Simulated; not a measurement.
# CsSe3: a trial structure relaxed, part 2 of 2

Aim: relax CsSe3 from this start, AlF3 type (R-3c, No. 167), and see where it ends.

DFT PBE, scalar-relativistic, plane waves, PAW. Earlier steps stand in the parts before.

## Step 4: Full relaxation (candidate A)

input.yaml reads:

```yaml
crystal:
  lattice:
    - [4.2563196899, 2.4573873187, 4.5368008369]
    - [-4.2563196899, 2.4573873187, 4.5368008369]
    - [0.0, -4.9147746375, 4.5368008369]
  atoms:
    - { symbol: Cs, position: [0.5, 0.5, 0.5] }
    - { symbol: Cs, position: [0.0, 0.0, 0.0] }
    - { symbol: Se, position: [0.9215503694, 0.5784496306, 0.75] }
    - { symbol: Se, position: [0.75, 0.9215503694, 0.5784496306] }
    - { symbol: Se, position: [0.5784496306, 0.75, 0.9215503694] }
    - { symbol: Se, position: [0.0784496306, 0.4215503694, 0.25] }
    - { symbol: Se, position: [0.25, 0.0784496306, 0.4215503694] }
    - { symbol: Se, position: [0.4215503694, 0.25, 0.0784496306] }
basis:
  ecutwfc: 420
kpoints:
  mp_grid: { grid: [6, 6, 6] }
hamiltonian:
  xc: pbe
scf:
  occupations: { method: gaussian, width: 0.1 }
output:
  forces: true
  stress: true
  eigenvalues: true
relax:
  adjacent_minimum: "off"
  f_tol: 0.01
  max_steps: 80
  cell: { stress_tol: 0.05 }
```

Launch:

```console
$ dft run input.yaml --threads 1 --pin off --max-ram 2560MiB --backend cpu --events-out ev --progress --plain --runs-dir out
```

The program printed:

```text
Warning: RAYON_NUM_THREADS=1 ignored (pool sized by the plan → 1); use --threads N
Engine: dft, x86_64-unknown-linux-gnu
Pseudopotentials: kind: paw
Pseudopotential: Cs, paw, valence charge 9, recommended cutoff 420 eV (normal), Cs.paw
Pseudopotential: Se, paw, valence charge 16, recommended cutoff 420 eV (normal), Se.paw
Functional definition: PBE
  parameter kappa = 0.804
  parameter beta = 0.06672455060314922
  exchange = pbe_x(kappa = kappa, mu = beta*pi^2/3)
  correlation = pbe_c(beta = beta)
Crystal: 8 atoms, lattice volume = 284.714 Å³
Basis set: ecut = 420 eV, 5529 PW (Γ), exchange–correlation on 90×90×90 points (8 copies of the dense FFT grid, shifted against one another)
Bands: 69, of which v1, the nominal top of the filled ones, is band 57 counted from 1 (56 counted from 0)
Symmetry: 12 space group operations
Space group: R-3c (ITA 167), of the structure as read, at distance tolerance 6.6e-5 Å
k-points: 32 of 216
Non-local potential: Cs, projectors of the file, l = 0: 3, l = 1: 2, l = 2: 2, l = 3: 2
Non-local potential: Se, projectors of the file, l = 0: 2, l = 1: 2, l = 2: 3, l = 3: 1
PAW form: soft (Blöchl's): semilocal exchange-correlation on the pseudo side does not see the compensation charge
PAW one-centre angular grid: Cs, 194 points (default); XC on 64 Gauss nodes
PAW one-centre angular grid: Se, 590 points (default); XC on 64 Gauss nodes
Initial density: superposition of atomic densities (neutral atoms: chi_scale 0, normalization atom), corrected by the library's trained network
Initial wavefunctions: pseudopotential atomic-orbital guess
Functional: x = pbe(κ = 0.804, μ = 0.2195149727645171), c = pbe(β = 0.06672455060314922)
SCF iter   1: F=—  HF=-44157.681903 eV  |F-HF|=—  |Δ(HF+E_count)|=         —  Δρ=4.84e-3  dr2=6.52e-2  ethr=1.77e-3  ⟨swp⟩=7.2  Hψ=8859  notcnv=0  defer=51
preconditioner: auto → LDOS  [metal: Δε(μ)=0.003 eV  Ē_g=9.853 eV  σ=0.100 eV  W_gap=0.01  n_scr=62 (ndim 8)  ℏωp=15.6 eV  f_vac=0.097  D(μ)=9.61/eV (n_scr^D=80)  β→1.0]
SCF iter   2: F=—  HF=-44157.673838 eV  |F-HF|=—  |Δ(HF+E_count)|=   8.07e-3  Δρ=2.41e-3  dr2=2.37e-2  ethr=5.72e-5  ⟨swp⟩=2.0  Hψ=3541  notcnv=0  defer=71
SCF iter   3: F=—  HF=-44157.669022 eV  |F-HF|=—  |Δ(HF+E_count)|=   4.82e-3  Δρ=9.09e-4  dr2=3.69e-3  ethr=2.08e-5  ⟨swp⟩=2.0  Hψ=3038  notcnv=0  defer=71
SCF iter   4: F=—  HF=-44157.668595 eV  |F-HF|=—  |Δ(HF+E_count)|=   4.27e-4  Δρ=3.19e-4  dr2=6.96e-4  ethr=3.23e-6  ⟨swp⟩=2.0  Hψ=2923  notcnv=0  defer=71
SCF iter   5: F=—  HF=-44157.668547 eV  |F-HF|=—  |Δ(HF+E_count)|=   4.83e-5  Δρ=8.82e-5  dr2=5.69e-5  ethr=6.10e-7  ⟨swp⟩=2.0  Hψ=2674  notcnv=0  defer=71
SCF iter   6: F=—  HF=-44157.668510 eV  |F-HF|=—  |Δ(HF+E_count)|=   3.69e-5  Δρ=1.70e-5  dr2=1.23e-6  ethr=4.99e-8  ⟨swp⟩=2.0  Hψ=2916  notcnv=0  defer=72
SCF iter   7: F=—  HF=-44157.668511 eV  |F-HF|=—  |Δ(HF+E_count)|=   1.06e-6  Δρ=4.88e-6  dr2=1.11e-7  ethr=1.08e-9  ⟨swp⟩=2.0  Hψ=3953  notcnv=0  defer=72
SCF iter   8: F=-44157.668511 eV  HF=-44157.668511 eV  |F-HF|=1.44e-8  |Δ(HF+E_count)|=   6.13e-8  Δρ=1.68e-6  dr2=5.84e-9  ethr=8.77e-11  ⟨swp⟩=11.0  Hψ=10482  notcnv=0
SCF 1 converged in 8 iterations: F = -44157.668511 eV  dr2 = 5.84e-9
relax step   1: F+E_penalty+E_count = -44157.66851100 eV  Δ(F+E_penalty+E_count) = +0.000e0 eV  max|allowed force component| = 2.190e-3 eV/Å  Δτ_max = 0.0000 Å  P = +0.137 GPa  Ω = 284.714 Å³  (8 SCF iters, dr2 threshold 1.00e-7 eV, accepted)
Crystal: 8 atoms, lattice volume = 286.483 Å³
Basis set: ecut = 420 eV, 5589 PW (Γ), exchange–correlation on 90×90×90 points (8 copies of the dense FFT grid, shifted against one another)
Initial density: handed on by an earlier stage of this run
Initial wavefunctions: those handed on with the density
iter 1 solved again at ethr=4.26e-7 eV; its pass at ethr=3.10e-3 eV (dr2=4.86e-4 eV) is discarded
SCF iter   1: F=—  HF=-44157.671748 eV  |F-HF|=—  |Δ(HF+E_count)|=         —  Δρ=3.29e-4  dr2=4.61e-4  ethr=4.26e-7  ⟨swp⟩=2.7  Hψ=9585  notcnv=0
preconditioner: auto → LDOS  [metal: Δε(μ)=0.003 eV  Ē_g=9.842 eV  σ=0.100 eV  W_gap=0.02  n_scr=62 (ndim 8)  ℏωp=15.5 eV  f_vac=0.112  D(μ)=10.63/eV (n_scr^D=92)  β→1.0]
SCF iter   2: F=—  HF=-44157.671735 eV  |F-HF|=—  |Δ(HF+E_count)|=   1.32e-5  Δρ=2.47e-4  dr2=3.02e-4  ethr=4.05e-7  ⟨swp⟩=3.0  Hψ=4251  notcnv=0
SCF iter   3: F=—  HF=-44157.671656 eV  |F-HF|=—  |Δ(HF+E_count)|=   7.93e-5  Δρ=5.88e-5  dr2=2.00e-5  ethr=2.65e-7  ⟨swp⟩=2.0  Hψ=2977  notcnv=0
SCF iter   4: F=—  HF=-44157.671613 eV  |F-HF|=—  |Δ(HF+E_count)|=   4.22e-5  Δρ=1.43e-5  dr2=1.39e-6  ethr=1.76e-8  ⟨swp⟩=2.0  Hψ=2644  notcnv=0
SCF iter   5: F=-44157.671614 eV  HF=-44157.671614 eV  |F-HF|=9.19e-9  |Δ(HF+E_count)|=   4.12e-7  Δρ=3.67e-6  dr2=6.34e-8  ethr=1.42e-10  ⟨swp⟩=6.1  Hψ=9637  notcnv=0
SCF 2 converged in 5 iterations: F = -44157.671614 eV  dr2 = 6.34e-8
relax step   2: F+E_penalty+E_count = -44157.67161392 eV  Δ(F+E_penalty+E_count) = -3.103e-3 eV  max|allowed force component| = 1.688e-2 eV/Å  Δτ_max = 0.0046 Å  P = +0.064 GPa  Ω = 286.483 Å³  energy of the carried Pulay correction = -5.665e-5 eV  (5 SCF iters, dr2 threshold 1.62e-7 eV, accepted)
Crystal: 8 atoms, lattice volume = 290.287 Å³
Basis set: ecut = 420 eV, 5709 PW (Γ), exchange–correlation on 90×90×90 points (8 copies of the dense FFT grid, shifted against one another)
iter 1 solved again at ethr=1.80e-6 eV; its pass at ethr=3.10e-3 eV (dr2=2.06e-3 eV) is discarded
SCF iter   1: F=—  HF=-44157.674731 eV  |F-HF|=—  |Δ(HF+E_count)|=         —  Δρ=7.89e-4  dr2=2.05e-3  ethr=1.80e-6  ⟨swp⟩=2.1  Hψ=11624  notcnv=0
preconditioner: auto → LDOS  [metal: Δε(μ)=0.008 eV  Ē_g=9.834 eV  σ=0.100 eV  W_gap=0.05  n_scr=62 (ndim 8)  ℏωp=15.4 eV  f_vac=0.120  D(μ)=10.91/eV (n_scr^D=92)  β→1.0]
SCF iter   2: F=—  HF=-44157.674569 eV  |F-HF|=—  |Δ(HF+E_count)|=   1.62e-4  Δρ=4.35e-4  dr2=8.76e-4  ethr=1.80e-6  ⟨swp⟩=3.0  Hψ=4334  notcnv=0
SCF iter   3: F=—  HF=-44157.674381 eV  |F-HF|=—  |Δ(HF+E_count)|=   1.88e-4  Δρ=1.50e-4  dr2=1.36e-4  ethr=7.68e-7  ⟨swp⟩=2.3  Hψ=3614  notcnv=0
SCF iter   4: F=—  HF=-44157.674359 eV  |F-HF|=—  |Δ(HF+E_count)|=   2.17e-5  Δρ=3.89e-5  dr2=1.11e-5  ethr=1.19e-7  ⟨swp⟩=2.0  Hψ=2643  notcnv=0
SCF iter   5: F=—  HF=-44157.674321 eV  |F-HF|=—  |Δ(HF+E_count)|=   3.87e-5  Δρ=1.03e-5  dr2=6.35e-7  ethr=9.70e-9  ⟨swp⟩=2.0  Hψ=2822  notcnv=0
SCF iter   6: F=—  HF=-44157.674321 eV  |F-HF|=—  |Δ(HF+E_count)|=   1.68e-7  Δρ=2.77e-6  dr2=5.42e-8  ethr=5.57e-10  ⟨swp⟩=2.0  Hψ=4054  notcnv=0
SCF iter   7: F=-44157.674321 eV  HF=-44157.674321 eV  |F-HF|=6.74e-9  |Δ(HF+E_count)|=   2.59e-8  Δρ=1.16e-6  dr2=4.96e-9  ethr=3.53e-11  ⟨swp⟩=6.6  Hψ=9416  notcnv=0
SCF 3 converged in 7 iterations: F = -44157.674321 eV  dr2 = 4.96e-9
relax step   3: F+E_penalty+E_count = -44157.67432087 eV  Δ(F+E_penalty+E_count) = -2.707e-3 eV  max|allowed force component| = 7.414e-3 eV/Å  Δτ_max = 0.0129 Å  P = +0.028 GPa  Ω = 290.287 Å³  energy of the carried Pulay correction = -1.765e-4 eV  (7 SCF iters, dr2 threshold 4.03e-8 eV, accepted)
Initial wavefunctions: pseudopotential atomic-orbital guess (no wavefunctions were taken with the density)
iter 1 solved again at ethr=1.09e-7 eV; its pass at ethr=3.10e-3 eV (dr2=1.24e-4 eV) is discarded
SCF iter   1: F=—  HF=-44157.652346 eV  |F-HF|=—  |Δ(HF+E_count)|=         —  Δρ=4.38e-4  dr2=2.43e-5  ethr=1.09e-7  ⟨swp⟩=3.0  Hψ=14731  notcnv=0
preconditioner: auto → LDOS  [metal: Δε(μ)=0.008 eV  Ē_g=9.833 eV  σ=0.100 eV  W_gap=0.05  n_scr=62 (ndim 8)  ℏωp=15.4 eV  f_vac=0.120  D(μ)=10.86/eV (n_scr^D=92)  β→1.0]
SCF iter   2: F=—  HF=-44157.674530 eV  |F-HF|=—  |Δ(HF+E_count)|=   2.22e-2  Δρ=4.01e-5  dr2=6.44e-6  ethr=2.14e-8  ⟨swp⟩=2.1  Hψ=3124  notcnv=0
SCF iter   3: F=—  HF=-44157.674474 eV  |F-HF|=—  |Δ(HF+E_count)|=   5.56e-5  Δρ=1.65e-5  dr2=1.11e-6  ethr=5.65e-9  ⟨swp⟩=2.0  Hψ=2780  notcnv=0
SCF iter   4: F=—  HF=-44157.674490 eV  |F-HF|=—  |Δ(HF+E_count)|=   1.57e-5  Δρ=7.83e-6  dr2=3.07e-7  ethr=9.76e-10  ⟨swp⟩=2.0  Hψ=2803  notcnv=0
SCF iter   5: F=—  HF=-44157.674490 eV  |F-HF|=—  |Δ(HF+E_count)|=   5.57e-7  Δρ=4.12e-6  dr2=1.23e-7  ethr=2.69e-10  ⟨swp⟩=2.0  Hψ=3029  notcnv=0
SCF iter   6: F=—  HF=-44157.674490 eV  |F-HF|=—  |Δ(HF+E_count)|=   3.80e-8  Δρ=9.68e-7  dr2=4.32e-9  ethr=1.08e-10  ⟨swp⟩=2.0  Hψ=2875  notcnv=0
SCF iter   7: F=—  HF=-44157.674490 eV  |F-HF|=—  |Δ(HF+E_count)|=   1.93e-8  Δρ=2.01e-7  dr2=1.38e-10  ethr=3.79e-12  ⟨swp⟩=2.0  Hψ=3090  notcnv=0
SCF iter   8: F=-44157.674490 eV  HF=-44157.674490 eV  |F-HF|=1.46e-11  |Δ(HF+E_count)|=  5.82e-10  Δρ=6.14e-8  dr2=1.86e-11  ethr=1.00e-12  ⟨swp⟩=6.2  Hψ=8957  notcnv=0
SCF 4 converged in 8 iterations: F = -44157.674490 eV  dr2 = 1.86e-11
relax step   4: F+E_penalty+E_count = -44157.67449009 eV  Δ(F+E_penalty+E_count) = -1.692e-4 eV  max|allowed force component| = 7.409e-3 eV/Å  Δτ_max = 0.0000 Å  P = +0.028 GPa  Ω = 290.287 Å³  stress off target by 3.35e-2 GPa  SCF on the basis re-selected at this cell (its energy is not comparable with the rows above)  (8 SCF iters)
basis re-selected at this cell: Δ(F+E_penalty+E_count) = -1.692e-4 eV, ΔP = -0.000 GPa vs the last step (what re-selecting the basis moved, of the pressure what is left beyond the Pulay correction that the steps carried, after the strain that the cell walked since its last selection, with what the two solves' SCF thresholds leave and, on support functions, any second-order correction that the steps lacked; it is no measure of the basis error at this ecutwfc). This SCF's stress stands 3.35e-2 GPa from its target on what of the cell is left free (relax.cell.stress_tol is 5.00e-2 GPa) and its largest allowed force component is 7.41e-3 eV/Å (relax.f_tol is 1.00e-2 eV/Å): within both
SCF converged after 8 iterations
Free energy (F): -44157.674490 eV
Harris-Foulkes:  -44157.674490 eV  (|F-HF|=1.46e-11)
Internal energy: -44157.620069 eV  (E = F + TS)
E sigma→0 (E₀):  -44157.647280 eV
Entropy (-TS):   -0.054421 eV (-6.803 meV/atom)
Fermi energy:    5.982064 eV
--- Per-component energies (eV) ---
  E_band       = -2664.588042
  E_kinetic    = 989.473112
  E_local      = -18688.612649  (includes V_loc(G=0)·N_el)
  E_nonlocal   = -3508.500244
  E_hartree    = 9057.452193
  E_xc         = -969.994018
  E_vxc        = -836.518600  (∫ρ·V_xc dr)
  E_paw        = -21604.951250  (= ΣΔE_a)
  E_vpaw       = 1264.670016  (= ΣTr[D̂ρ^β])
  E_aug_tail   = -0.003546  (compensation charges beyond the density's cutoff)
  E_ewald      = -9432.483667
  E_smearing   = -0.054421  (= −TS)
  E_closure    = -0.000000  (closes the sum)
  Σ components = -44157.674490   (vs F -44157.674490, Δ=0.00e0)
--- Forces (eV/Å), atoms counted from 1 ---
  atom   1  Cs     0.00000000     0.00000000     0.00000000
  atom   2  Cs     0.00000000     0.00000000     0.00000000
  atom   3  Se     0.00740913     0.00000000    -0.00000000
  atom   4  Se    -0.00370456     0.00641649     0.00000000
  atom   5  Se    -0.00370456    -0.00641649    -0.00000000
  atom   6  Se    -0.00740913     0.00000000     0.00000000
  atom   7  Se     0.00370456    -0.00641649    -0.00000000
  atom   8  Se     0.00370456     0.00641649     0.00000000
  max |Σ_I F_I| component: 4.77e-18 eV/Å
--- Stress (GPa, compression-positive) ---
        0.033508      -0.000000       0.000000
       -0.000000       0.033508       0.000000
        0.000000       0.000000       0.015569
  P = ⅓ Tr σ = 0.0275 GPa (0.275 kbar)
--- Band table (eV; the first three rows and the last of 32) ---
  k-point 0: bands = ["-42.7128", "-42.7128", "-42.6971", "-42.6971", "-42.6970", "-42.6970", "-42.6748", "-42.6748", "-42.6748", "-42.6748", "-42.6513", "-42.6512", "-42.5257", "-42.5256", "-42.5121", "-42.5121", "-42.5120", "-42.5120", "-42.4181", "-42.4181", "-42.4176", "-42.4176", "-42.4132", "-42.4128", "-42.3941", "-42.3940", "-42.3818", "-42.3818", "-42.3817", "-42.3817", "-15.9618", "-15.9501", "-9.5439", "-9.3062", "-6.5482", "-6.5482", "-6.1502", "-6.1502", "-2.9516", "-2.9229", "-2.9229", "-2.8123", "-2.8123", "-2.7873", "0.3428", "1.1076", "1.6476", "1.6799", "1.6799", "2.1106", "2.1106", "2.9306", "4.0111", "4.0111", "4.9744", "4.9744", "5.4986", "5.9604", "5.9604", "6.8685", "7.0539", "7.0539", "9.1719", "10.6183", "10.6183", "10.6857", "11.2803", "11.3529", "11.5227"]
  k-point 1: bands = ["-42.7128", "-42.7128", "-42.6971", "-42.6971", "-42.6970", "-42.6970", "-42.6748", "-42.6748", "-42.6748", "-42.6748", "-42.6513", "-42.6512", "-42.5257", "-42.5256", "-42.5121", "-42.5121", "-42.5120", "-42.5120", "-42.4181", "-42.4181", "-42.4177", "-42.4177", "-42.4132", "-42.4128", "-42.3941", "-42.3940", "-42.3818", "-42.3818", "-42.3817", "-42.3817", "-15.9608", "-15.9507", "-9.5308", "-9.3246", "-6.5298", "-6.5267", "-6.1749", "-6.1737", "-2.9412", "-2.9172", "-2.9016", "-2.8226", "-2.8202", "-2.7954", "0.4119", "1.0234", "1.6226", "1.6987", "1.7677", "2.1113", "2.1762", "2.8701", "4.0007", "4.0440", "4.7928", "4.8344", "5.6427", "6.0940", "6.0955", "6.7694", "6.8465", "7.0490", "9.5418", "10.2628", "10.5886", "10.9085", "11.1554", "11.2681", "11.3799"]
  k-point 2: bands = ["-42.7128", "-42.7128", "-42.6971", "-42.6971", "-42.6970", "-42.6970", "-42.6748", "-42.6748", "-42.6748", "-42.6748", "-42.6513", "-42.6512", "-42.5257", "-42.5257", "-42.5121", "-42.5121", "-42.5120", "-42.5120", "-42.4180", "-42.4180", "-42.4177", "-42.4177", "-42.4131", "-42.4129", "-42.3941", "-42.3940", "-42.3818", "-42.3818", "-42.3817", "-42.3817", "-15.9583", "-15.9525", "-9.4927", "-9.3734", "-6.4768", "-6.4707", "-6.2380", "-6.2368", "-2.9225", "-2.8980", "-2.8849", "-2.8397", "-2.8249", "-2.8014", "0.5649", "0.8682", "1.5887", "1.6918", "1.9425", "2.1151", "2.3544", "2.7428", "4.0138", "4.0908", "4.4766", "4.5621", "5.8778", "6.2265", "6.3453", "6.4884", "6.8118", "7.0290", "10.0768", "10.1605", "10.3668", "10.6340", "10.7427", "11.1171", "11.4411"]
  k-point 31: bands = ["-42.7128", "-42.7128", "-42.6971", "-42.6971", "-42.6971", "-42.6971", "-42.6748", "-42.6748", "-42.6748", "-42.6748", "-42.6512", "-42.6512", "-42.5257", "-42.5257", "-42.5121", "-42.5121", "-42.5121", "-42.5121", "-42.4179", "-42.4179", "-42.4179", "-42.4179", "-42.4130", "-42.4130", "-42.3941", "-42.3941", "-42.3818", "-42.3818", "-42.3818", "-42.3818", "-15.9539", "-15.9539", "-9.4349", "-9.4349", "-6.3923", "-6.3923", "-6.3923", "-6.3923", "-2.8384", "-2.8384", "-2.8057", "-2.8057", "-2.8057", "-2.8057", "0.5855", "0.5855", "2.0515", "2.0515", "2.0515", "2.0515", "2.4066", "2.4066", "4.3353", "4.3353", "4.3353", "4.3353", "5.9162", "5.9162", "6.5219", "6.5219", "6.5219", "6.5219", "9.8484", "9.8484", "10.4097", "10.4097", "10.4097", "10.4097", "11.4032"]
--- Relaxed structure (3 steps of the walk, 3 accepted, 1 SCFs on fresh bases) ---
  F+E_penalty+E_count = -44157.67449009 eV   max|allowed force component| = 7.409e-3 eV/Å   (the final SCF, on the basis selected at the relaxed cell)
  cell:  # Å, volume = 290.2871 Å³
    - [4.308492727258903, 2.487509435867889, 4.514258011868317]
    - [-4.308492727258903, 2.487509435867889, 4.514258011868317]
    - [2.1324120998476683e-33, -4.9750188717855295, 4.514258011840902]
  atoms:
    - { symbol: Cs, position: [0.5000000000000001, 0.5000000000000001, 0.5000000000000001] }
    - { symbol: Cs, position: [4.6547657978791574e-20, -1.713424631140445e-20, -2.9413411667649635e-20] }
    - { symbol: Se, position: [0.9194917474343653, 0.5805082525656352, 0.7500000000000003] }
    - { symbol: Se, position: [0.7500000000000003, 0.9194917474343653, 0.5805082525656353] }
    - { symbol: Se, position: [0.580508252565635, 0.7500000000000001, 0.9194917474343652] }
    - { symbol: Se, position: [0.08050825256563504, 0.419491747434365, 0.25000000000000006] }
    - { symbol: Se, position: [0.25000000000000006, 0.08050825256563504, 0.4194917474343651] }
    - { symbol: Se, position: [0.419491747434365, 0.25, 0.08050825256563501] }
```

Wall time 2.5 min (1 thread of Intel Xeon Platinum 8375C at 2.90GHz (Ice Lake), shared host); peak memory 0.83 GiB.

Step by step:

```
step  E - E(step 1) (eV/cell)  largest force component (eV/Å)  pressure (GPa)  volume (Å³)
   1                   0.0000                          0.0022            0.14       284.71
   2                  -0.0031                          0.0169            0.06       286.48
   3                  -0.0058                          0.0074            0.03       290.29
   4                  -0.0060                          0.0074            0.03       290.29
```

Step 1 is the start. Step 4 repeats the geometry before it on a plane-wave basis chosen anew for that cell, so its energy need not be comparable with the rows above.

Lengths and angles in the start's conventional setting:

|  | before | after | change |
| --- | --- | --- | --- |
| a (Å) | 8.513 | 8.617 | +1.2 % |
| b (Å) | 8.513 | 8.617 | +1.2 % |
| c (Å) | 13.610 | 13.543 | -0.5 % |
| volume (Å³/atom) | 35.59 | 36.29 | +2.0 % |
| shortest distance (Å) | 2.529 | 2.530 | 0.0 % |
| space group (0.01 Å) | R-3c | R-3c | same |

Forces and stress were held to the start's 12 operations: a distortion of lower symmetry was not tested.

## Step 5: Changing settings: accuracy high, ecutwfc left out

input.yaml reads:

```yaml
crystal:
  lattice:
    - [4.3084927273, 2.4875094359, 4.5142580119]
    - [-4.3084927273, 2.4875094359, 4.5142580119]
    - [0.0, -4.9750188718, 4.5142580118]
  atoms:
    - { symbol: Cs, position: [0.5, 0.5, 0.5] }
    - { symbol: Cs, position: [0.0, 0.0, 0.0] }
    - { symbol: Se, position: [0.9194917474, 0.5805082526, 0.75] }
    - { symbol: Se, position: [0.75, 0.9194917474, 0.5805082526] }
    - { symbol: Se, position: [0.5805082526, 0.75, 0.9194917474] }
    - { symbol: Se, position: [0.0805082526, 0.4194917474, 0.25] }
    - { symbol: Se, position: [0.25, 0.0805082526, 0.4194917474] }
    - { symbol: Se, position: [0.4194917474, 0.25, 0.0805082526] }
kpoints:
  mp_grid: { grid: [6, 6, 6] }
hamiltonian:
  xc: pbe
scf:
  occupations: { method: gaussian, width: 0.1 }
output:
  forces: true
  eigenvalues: true
  stress: true
accuracy: high
```

Launch:

```console
$ dft run input.yaml --threads 1 --pin off --max-ram 2560MiB --backend cpu --events-out ev --progress --plain --runs-dir out
```

The program printed, shortened:

```text
Warning: RAYON_NUM_THREADS=1 ignored (pool sized by the plan → 1); use --threads N
[...]
Pseudopotentials: kind: paw
Pseudopotential: Cs, paw, valence charge 9, recommended cutoff 420 eV (normal), Cs.paw
Pseudopotential: Se, paw, valence charge 16, recommended cutoff 420 eV (normal), Se.paw
Functional definition: PBE
[...]
Crystal: 8 atoms, lattice volume = 290.287 Å³
Basis set: ecut = 420 eV, 5709 PW (Γ), exchange–correlation on 108×108×108 points (8 copies of the dense FFT grid, shifted against one another)
Bands: 69, of which v1, the nominal top of the filled ones, is band 57 counted from 1 (56 counted from 0)
Symmetry: 12 space group operations
Space group: R-3c (ITA 167), of the structure as read, at distance tolerance 6.6e-5 Å
k-points: 32 of 216
[...]
SCF iter   1: F=—  HF=-44157.689084 eV  |F-HF|=—  |Δ(HF+E_count)|=         —  Δρ=4.90e-3  dr2=6.90e-2  ethr=1.77e-3  ⟨swp⟩=7.3  Hψ=8860  notcnv=0  defer=48
[...]
SCF converged after 10 iterations
Free energy (F): -44157.674490 eV
[...]
E sigma→0 (E₀):  -44157.647280 eV
Entropy (-TS):   -0.054421 eV (-6.803 meV/atom)
Fermi energy:    5.982066 eV
[...]
--- Forces (eV/Å), atoms counted from 1 ---
  atom   1  Cs     0.00000000     0.00000000     0.00000000
  atom   2  Cs     0.00000000     0.00000000     0.00000000
  atom   3  Se     0.00740984     0.00000000     0.00000000
  atom   4  Se    -0.00370492     0.00641711     0.00000000
  atom   5  Se    -0.00370492    -0.00641711    -0.00000000
  atom   6  Se    -0.00740984     0.00000000     0.00000000
  atom   7  Se     0.00370492    -0.00641711    -0.00000000
  atom   8  Se     0.00370492     0.00641711     0.00000000
[...]
--- Stress (GPa, compression-positive) ---
        0.033508       0.000000      -0.000000
        0.000000       0.033508       0.000000
        0.000000       0.000000       0.015568
  P = ⅓ Tr σ = 0.0275 GPa (0.275 kbar)
--- Band table (eV; the first three rows and the last of 32) ---
[...]
```

Wall time 48 s (1 thread of Intel Xeon Platinum 8375C at 2.90GHz (Ice Lake), shared host); peak memory 0.85 GiB.

```
    run     ending  energy change  pressure (GPa)  gap (eV)  force (eV/Å)  cycles     time
 step 4  converged              0             0.0      0.00          0.01       -  2.5 min
variant  converged   0.0 meV/atom             0.0      0.00          0.01      10     48 s
```

The changed input (accuracy level) leaves the energy the same to the digits printed.

## Step 6: Results

The summary covers parts 1 to 2.

Formation energies count from the elements, computed with the same settings in runs not shown here.

Rows marked E are candidates relaxed earlier by the same steps.

| candidate | start | space group at the end | atoms | volume (Å³/atom) | energy above the lowest (meV/atom) | gap on the mesh (eV) | formation energy (eV/atom) |
| --- | --- | --- | --- | --- | --- | --- | --- |
| A | AlF3 type (R-3c, No. 167) | R-3c | 8 | 36.29 | 0.0 | 0.00 | -0.206 |
| E1 | A15 type (Pm-3n, No. 223) | Pm-3n | 8 | 29.24 | 501.7 | 0.00 | +0.296 |

In words: A (R-3c) is lowest, 502 meV/atom under E1. Other structures, not tried here, may lie lower. With -0.21 eV/atom the lowest lies under the elements, which doesn't yet make it stable against other compounds of them. The final runs have no spin polarisation, so no magnetic state was tried and one may lie lower.
